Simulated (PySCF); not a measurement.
# C₄H₁₂AlAs: NMR shifts at several levels of theory

How much do the NMR shifts of C₄H₁₂AlAs (`[H][As@OH22+]([H])([H])[AlH2-][CH]1CCC1`) depend on the level of theory, and what does each level cost?

Computed with PySCF 2.14.0, with density-fitted response routines of our own, on a single molecule in the gas phase. Atoms count from 0, in the outputs and in this text.

**1. The molecule as given**

18 atoms, charge 0, multiplicity 1; geometry from: GFN2-xTB.

Bonds of the start (Å): As0–Al1 2.62, Al1–C2 2.01, C2–C3 1.55, C3–C4 1.53, C4–C5 1.53, C5–C2 1.55, As0–H6 1.49, As0–H7 1.48, As0–H8 1.50, Al1–H9 1.56, Al1–H10 1.57, C2–H11 1.10, C3–H12 1.10, C3–H13 1.09, C4–H14 1.09, C4–H15 1.10, C5–H16 1.09, C5–H17 1.10.

**2. Geometry optimisation at PBE0-D3(BJ)/def2-SVP**

Job settings and geometry (Å):

```
{"job": {"xc": "PBE0", "basis": "def2-SVP", "d3": "d3bj", "grid": 1, "kind": "geom"}, "charge": 0, "multiplicity": 1}
As     1.958115     0.265467    -0.999664
Al     1.024243    -1.278168     0.894222
C     -0.885829    -0.649826     0.894127
C     -0.992961     0.899500     0.868908
C     -1.456027     0.843589    -0.589925
C     -1.428084    -0.687296    -0.562063
H      2.525368     1.533185    -0.467497
H      3.302713    -0.358611    -1.004649
H      2.137295     0.752176    -2.408105
H      1.408896    -2.609965     0.168461
H      2.090094    -0.636784     1.857993
H     -1.612099    -1.080889     1.593295
H     -0.034788     1.420123     1.016080
H     -1.725941     1.322826     1.554376
H     -2.439964     1.275785    -0.769753
H     -0.744543     1.288767    -1.298546
H     -2.403455    -1.155762    -0.683616
H     -0.731793    -1.137800    -1.288630
```

The log of the run:

```text
step   0  E = -2636.84586132  max force = 0.023929
step   1  E = -2636.85555554  max force = 0.013591
step   2  E = -2636.85706060  max force = 0.008146
step   3  E = -2636.85876599  max force = 0.004035
step   4  E = -2636.85933248  max force = 0.002902
step   5  E = -2636.85976905  max force = 0.002466
step   6  E = -2636.86007517  max force = 0.002749
step   7  E = -2636.86023303  max force = 0.001445
step   8  E = -2636.86039317  max force = 0.001405
step   9  E = -2636.86055433  max force = 0.002155
step  10  E = -2636.86069999  max force = 0.002662
step  11  E = -2636.86081180  max force = 0.001821
step  12  E = -2636.86088951  max force = 0.000928
step  13  E = -2636.86095720  max force = 0.000790
step  14  E = -2636.86100237  max force = 0.000873
step  15  E = -2636.86103786  max force = 0.001060
step  16  E = -2636.86105340  max force = 0.000736
step  17  E = -2636.86106352  max force = 0.000406
optimisation converged
```

Wall time 4.3 min (1 thread, shared host).

Step by step:

| step | energy from step 0 (eV) | largest force component (eV/Å) |
| --- | --- | --- |
| 0 | 0.0000 | 1.2305 |
| 1 | -0.2638 | 0.6989 |
| 2 | -0.3047 | 0.4189 |
| 3 | -0.3512 | 0.2075 |
| 4 | -0.3666 | 0.1492 |
| 5 | -0.3784 | 0.1268 |
| 6 | -0.3868 | 0.1414 |
| 7 | -0.3911 | 0.0743 |
| 8 | -0.3954 | 0.0722 |
| 9 | -0.3998 | 0.1108 |
| 10 | -0.4038 | 0.1369 |
| 11 | -0.4068 | 0.0936 |
| 12 | -0.4089 | 0.0477 |
| 13 | -0.4108 | 0.0406 |
| 14 | -0.4120 | 0.0449 |
| 15 | -0.4130 | 0.0545 |
| 16 | -0.4134 | 0.0378 |
| 17 | -0.4137 | 0.0209 |

Distances of close pairs at the start and the end, largest changes first:

| bond | before (Å) | after (Å) | change (Å) |
| --- | --- | --- | --- |
| Al1–H9 | 1.565 | 1.605 | +0.041 |
| Al1–H10 | 1.574 | 1.606 | +0.032 |
| As0–H7 | 1.482 | 1.511 | +0.029 |
| Al1–C2 | 2.011 | 1.982 | -0.029 |
| As0–H6 | 1.487 | 1.510 | +0.023 |
| As0–Al1 | 2.616 | 2.635 | +0.020 |
| C5–H16 | 1.089 | 1.102 | +0.014 |
| C3–H13 | 1.089 | 1.102 | +0.013 |

The final coordinates are the input of the step that follows.

| at the end point | value |
| --- | --- |
| rotational constants (GHz, main isotopes) | 2.632, 1.075, 0.889 |
| dipole moment (D) | 3.49 |

**3. Nuclear shieldings: WP04/pcSseg-1**

Job settings and geometry (Å):

```
{"job": {"kind": "nmr", "xc": "WP04", "basis": "pcSseg-1", "pop": false}, "charge": 0, "multiplicity": 1}
As     2.147387     0.386298    -1.012992
Al     1.180199    -1.256794     0.806226
C     -0.725329    -0.711486     0.833873
C     -1.040518     0.801364     0.977370
C     -1.402684     0.839924    -0.519559
C     -1.482152    -0.698793    -0.521681
H      2.107015     1.882006    -0.807124
H      3.623388     0.271474    -1.315833
H      1.656831     0.363992    -2.441496
H      1.588108    -2.599555     0.026766
H      2.149582    -0.741664     1.977877
H     -1.204535    -1.341741     1.605812
H     -0.239283     1.478223     1.321995
H     -1.921918     0.992350     1.611274
H     -2.307197     1.396558    -0.809538
H     -0.578434     1.221884    -1.146006
H     -2.522940    -1.050472    -0.430103
H     -1.034358    -1.226728    -1.381706
```

With the program's defaults for keys left out, this is: GIAO WP04/pcSseg-1 NMR shielding, non-relativistic, gas phase.

The log of the run:

```text
coarse grid: 64072 points
cycle   1  E = -2656.5068872314  dE = -6.183e-01  |g| = 7.021e-01  |ddm| = 3.789e+00
cycle   2  E = -2656.3727644005  dE =  1.341e-01  |g| = 9.513e-01  |ddm| = 1.569e+00
cycle   3  E = -2656.6181100155  dE = -2.453e-01  |g| = 1.255e-01  |ddm| = 1.097e+00
cycle   4  E = -2656.6219681110  dE = -3.858e-03  |g| = 3.109e-02  |ddm| = 1.606e-01
cycle   5  E = -2656.6221982361  dE = -2.301e-04  |g| = 1.370e-02  |ddm| = 4.046e-02
cycle   6  E = -2656.6222439135  dE = -4.568e-05  |g| = 2.088e-03  |ddm| = 1.292e-02
cycle   7  E = -2656.6222453012  dE = -1.388e-06  |g| = 6.075e-04  |ddm| = 3.862e-03
final grid: 134264 points
cycle   8  E = -2656.6222314550  dE = -2.007e-07  |g| = 6.298e-04  |ddm| = 3.894e-03
cycle   9  E = -2656.6222314073  dE =  4.771e-08  |g| = 7.804e-04  |ddm| = 1.661e-03
cycle  10  E = -2656.6222315776  dE = -1.703e-07  |g| = 8.317e-05  |ddm| = 8.409e-04
cycle  11  E = -2656.6222315796  dE = -2.054e-09  |g| = 8.272e-06  |ddm| = 9.442e-05
cycle  12  E = -2656.6222315797  dE = -2.183e-11  |g| = 2.888e-06  |ddm| = 1.411e-05
converged SCF energy = -2656.6222315797

GIAO shielding tensors (ppm)
atom      isotropic    diamagn.    paramagn.     s11        s22        s33       span
  0 As    1638.854    2886.078   -1247.224   1633.010   1636.283   1647.269     14.260
  1 Al     421.820     796.270    -374.450    388.057    409.288    468.115     80.058
  2 C      155.202     253.000     -97.798    135.525    158.215    171.864     36.339
  3 C      144.038     249.930    -105.892    130.411    141.429    160.273     29.862
  4 C      144.688     252.720    -108.032    131.452    142.751    159.860     28.409
  5 C      144.033     250.267    -106.234    130.283    141.447    160.368     30.085
  6 H       28.318      30.917      -2.599     21.902     23.766     39.286     17.384
  7 H       28.322      28.508      -0.186     22.119     22.399     40.448     18.329
  8 H       28.316      30.840      -2.524     21.869     23.781     39.298     17.429
  9 H       28.216      29.535      -1.319     24.955     26.637     33.056      8.101
 10 H       28.209      29.575      -1.366     24.916     26.663     33.047      8.131
 11 H       30.490      31.011      -0.521     27.217     28.269     35.984      8.767
 12 H       30.025      32.458      -2.432     26.037     29.250     34.789      8.752
 13 H       29.309      30.044      -0.736     26.525     26.883     34.517      7.992
 14 H       29.765      29.847      -0.081     25.957     27.268     36.071     10.114
 15 H       30.454      35.003      -4.548     26.224     31.627     33.512      7.288
 16 H       29.310      29.938      -0.628     26.534     26.870     34.526      7.991
 17 H       29.999      32.178      -2.179     26.086     29.066     34.845      8.758
```

It took 30 s on 1 thread, shared host.

The references, computed at this level on geometries of the same kind, shield at (ppm): 1H TMS 31.56, 13C TMS 172.4, 27Al AlH4- 483.5, 75As AsH3 1755. Their shielding less the atom's gives the shift. The references are single molecules in the gas phase. Shifts against hydride references such as AlH4− lie on their own scale. Atoms listed in one row are averaged.

| atoms | environment | σ (ppm) | δ (ppm) |
| --- | --- | --- | --- |
| C3, C5 | sp3 CH2 in a ring | 144.0 | 28.4 |
| C4 | sp3 CH2 in a ring | 144.7 | 27.8 |
| C2 | sp3 CH bonded to Al | 155.2 | 17.2 |
| H9, H10 | hydrogen on an aluminium bonded to C, As | 28.21 | 3.35 |
| H6, H7, H8 | hydrogen on an arsenic bonded to Al | 28.32 | 3.25 |
| H13, H16 | hydrogen on an sp3 CH2 in a ring | 29.31 | 2.25 |
| H14 | hydrogen on an sp3 CH2 in a ring | 29.77 | 1.80 |
| H12, H17 | hydrogen on an sp3 CH2 in a ring | 30.01 | 1.55 |
| H15 | hydrogen on an sp3 CH2 in a ring | 30.45 | 1.11 |
| H11 | hydrogen on an sp3 CH bonded to Al | 30.49 | 1.07 |
| As0 | arsenic bonded to Al, 3 H | 1639 | 116 |
| Al1 | aluminium bonded to C, As, 2 H | 421.8 | 61.7 |

Ring of atoms C2, C3, C4, C5: NICS(0) -0.9, NICS(1) -0.5, NICS(1)zz 0.2 ppm (means of both faces).

**4. Shielding tensors: B97-2/pcSseg-1**

Same as in step 3 but for these lines:

```diff
@@ -1,2 +1,2 @@
-{"job": {"kind": "nmr", "xc": "WP04", "basis": "pcSseg-1", "pop": false}, "charge": 0, "multiplicity": 1}
+{"job": {"kind": "nmr", "xc": "B97-2", "basis": "pcSseg-1", "pop": false}, "charge": 0, "multiplicity": 1}
 As     2.147387     0.386298    -1.012992
```

Level: GIAO B97-2/pcSseg-1 NMR shielding, non-relativistic, gas phase.

The log of the run:

```text
coarse grid: 64072 points
cycle   1  E = -2638.1079473092  dE = -5.613e-01  |g| = 7.273e-01  |ddm| = 3.745e+00
cycle   2  E = -2638.0742868592  dE =  3.366e-02  |g| = 7.054e-01  |ddm| = 1.099e+00
cycle   3  E = -2638.1650568048  dE = -9.077e-02  |g| = 1.580e-01  |ddm| = 7.835e-01
cycle   4  E = -2638.1712683949  dE = -6.212e-03  |g| = 4.023e-02  |ddm| = 1.776e-01
cycle   5  E = -2638.1715016678  dE = -2.333e-04  |g| = 6.721e-03  |ddm| = 3.633e-02
cycle   6  E = -2638.1715100933  dE = -8.425e-06  |g| = 1.330e-03  |ddm| = 8.625e-03
final grid: 134264 points
cycle   7  E = -2638.1714492046  dE = -1.238e-07  |g| = 1.448e-03  |ddm| = 4.574e-03
cycle   8  E = -2638.1714490353  dE =  1.693e-07  |g| = 1.746e-03  |ddm| = 3.757e-03
cycle   9  E = -2638.1714498302  dE = -7.949e-07  |g| = 1.359e-04  |ddm| = 1.877e-03
cycle  10  E = -2638.1714498361  dE = -5.808e-09  |g| = 1.995e-05  |ddm| = 1.690e-04
cycle  11  E = -2638.1714498361  dE = -5.866e-11  |g| = 5.223e-06  |ddm| = 2.399e-05
converged SCF energy = -2638.1714498361

GIAO shielding tensors (ppm)
atom      isotropic    diamagn.    paramagn.     s11        s22        s33       span
  0 As    1755.859    2880.805   -1124.946   1732.557   1758.528   1776.491     43.934
  1 Al     427.763     794.181    -366.419    393.675    412.225    477.388     83.713
  2 C      169.739     250.252     -80.514    147.960    176.630    184.626     36.665
  3 C      157.189     247.412     -90.223    143.380    154.954    173.231     29.851
  4 C      158.143     250.677     -92.533    145.034    156.982    172.414     27.381
  5 C      157.170     247.825     -90.655    143.147    155.026    173.338     30.191
  6 H       27.748      29.671      -1.923     21.029     22.903     39.312     18.283
  7 H       27.748      27.881      -0.133     21.279     21.438     40.526     19.247
  8 H       27.748      29.620      -1.872     20.992     22.921     39.332     18.341
  9 H       27.271      28.379      -1.108     23.834     25.679     32.300      8.466
 10 H       27.263      28.403      -1.140     23.798     25.705     32.285      8.487
 11 H       30.152      30.702      -0.550     26.529     27.722     36.205      9.676
 12 H       29.708      31.145      -1.437     25.474     28.817     34.833      9.359
 13 H       28.874      30.097      -1.223     25.867     26.314     34.440      8.573
 14 H       29.459      29.977      -0.518     25.382     26.720     36.274     10.891
 15 H       30.134      33.387      -3.253     25.704     31.261     33.438      7.734
 16 H       28.875      30.055      -1.180     25.869     26.309     34.448      8.579
 17 H       29.679      30.963      -1.284     25.523     28.623     34.891      9.368
```

Run time: 28 s. Hardware: 1 thread, shared host.

In short: δ C3 26.5, C4 25.5, C2 14.0, As0 128, H9 4.11, H6 3.63 ppm (means over like atoms).

**5. Shielding tensors: BHandHLYP/pcSseg-1**

Same as in step 4 but for these lines:

```diff
@@ -1,2 +1,2 @@
-{"job": {"kind": "nmr", "xc": "B97-2", "basis": "pcSseg-1", "pop": false}, "charge": 0, "multiplicity": 1}
+{"job": {"kind": "nmr", "xc": "BHandHLYP", "basis": "pcSseg-1", "pop": false}, "charge": 0, "multiplicity": 1}
 As     2.147387     0.386298    -1.012992
```

With the program's defaults for keys left out, this is: GIAO BHandHLYP/pcSseg-1 NMR shielding, non-relativistic, gas phase.

The log of the run:

```text
coarse grid: 64072 points
cycle   1  E = -2637.4421881714  dE = -4.157e-01  |g| = 6.652e-01  |ddm| = 3.690e+00
cycle   2  E = -2637.4656897890  dE = -2.350e-02  |g| = 4.659e-01  |ddm| = 7.157e-01
cycle   3  E = -2637.4916303832  dE = -2.594e-02  |g| = 8.239e-02  |ddm| = 4.076e-01
cycle   4  E = -2637.4929095715  dE = -1.279e-03  |g| = 2.283e-02  |ddm| = 8.151e-02
cycle   5  E = -2637.4930235685  dE = -1.140e-04  |g| = 5.905e-03  |ddm| = 2.515e-02
cycle   6  E = -2637.4930300505  dE = -6.482e-06  |g| = 7.197e-04  |ddm| = 5.930e-03
final grid: 134264 points
cycle   7  E = -2637.4930178789  dE = -1.800e-07  |g| = 3.992e-04  |ddm| = 2.261e-03
cycle   8  E = -2637.4930179075  dE = -2.866e-08  |g| = 3.110e-04  |ddm| = 8.927e-04
cycle   9  E = -2637.4930179322  dE = -2.463e-08  |g| = 4.944e-05  |ddm| = 3.683e-04
cycle  10  E = -2637.4930179327  dE = -5.643e-10  |g| = 7.559e-06  |ddm| = 5.275e-05
converged SCF energy = -2637.4930179327

GIAO shielding tensors (ppm)
atom      isotropic    diamagn.    paramagn.     s11        s22        s33       span
  0 As    1786.839    2879.244   -1092.404   1768.823   1784.634   1807.060     38.237
  1 Al     426.959     792.422    -365.463    388.700    413.059    479.120     90.421
  2 C      171.327     249.850     -78.523    148.705    178.528    186.749     38.045
  3 C      158.909     246.578     -87.669    145.214    156.829    174.684     29.470
  4 C      159.685     249.887     -90.202    146.500    158.723    173.832     27.332
  5 C      158.889     247.002     -88.114    144.962    156.886    174.818     29.856
  6 H       27.856      29.748      -1.892     21.059     22.979     39.531     18.472
  7 H       27.875      28.044      -0.170     21.312     21.523     40.789     19.477
  8 H       27.859      29.704      -1.845     21.032     22.996     39.549     18.517
  9 H       27.444      28.260      -0.816     24.005     25.801     32.527      8.522
 10 H       27.440      28.284      -0.844     23.970     25.832     32.517      8.547
 11 H       30.375      30.718      -0.343     26.702     27.772     36.652      9.949
 12 H       29.893      31.065      -1.172     25.583     28.976     35.119      9.536
 13 H       29.016      30.106      -1.089     25.893     26.353     34.803      8.910
 14 H       29.587      30.003      -0.416     25.439     26.719     36.602     11.163
 15 H       30.348      33.383      -3.035     25.820     31.370     33.854      8.034
 16 H       29.018      30.064      -1.046     25.896     26.348     34.810      8.914
 17 H       29.860      30.891      -1.031     25.627     28.778     35.175      9.548
```

Run time: 27 s. Hardware: 1 thread, shared host.

Key values: δ C3 25.1, C4 24.3, C2 12.6, As0 125, H9 4.00, H6 3.58 ppm (means over like atoms).

[end of part 1 of 2]
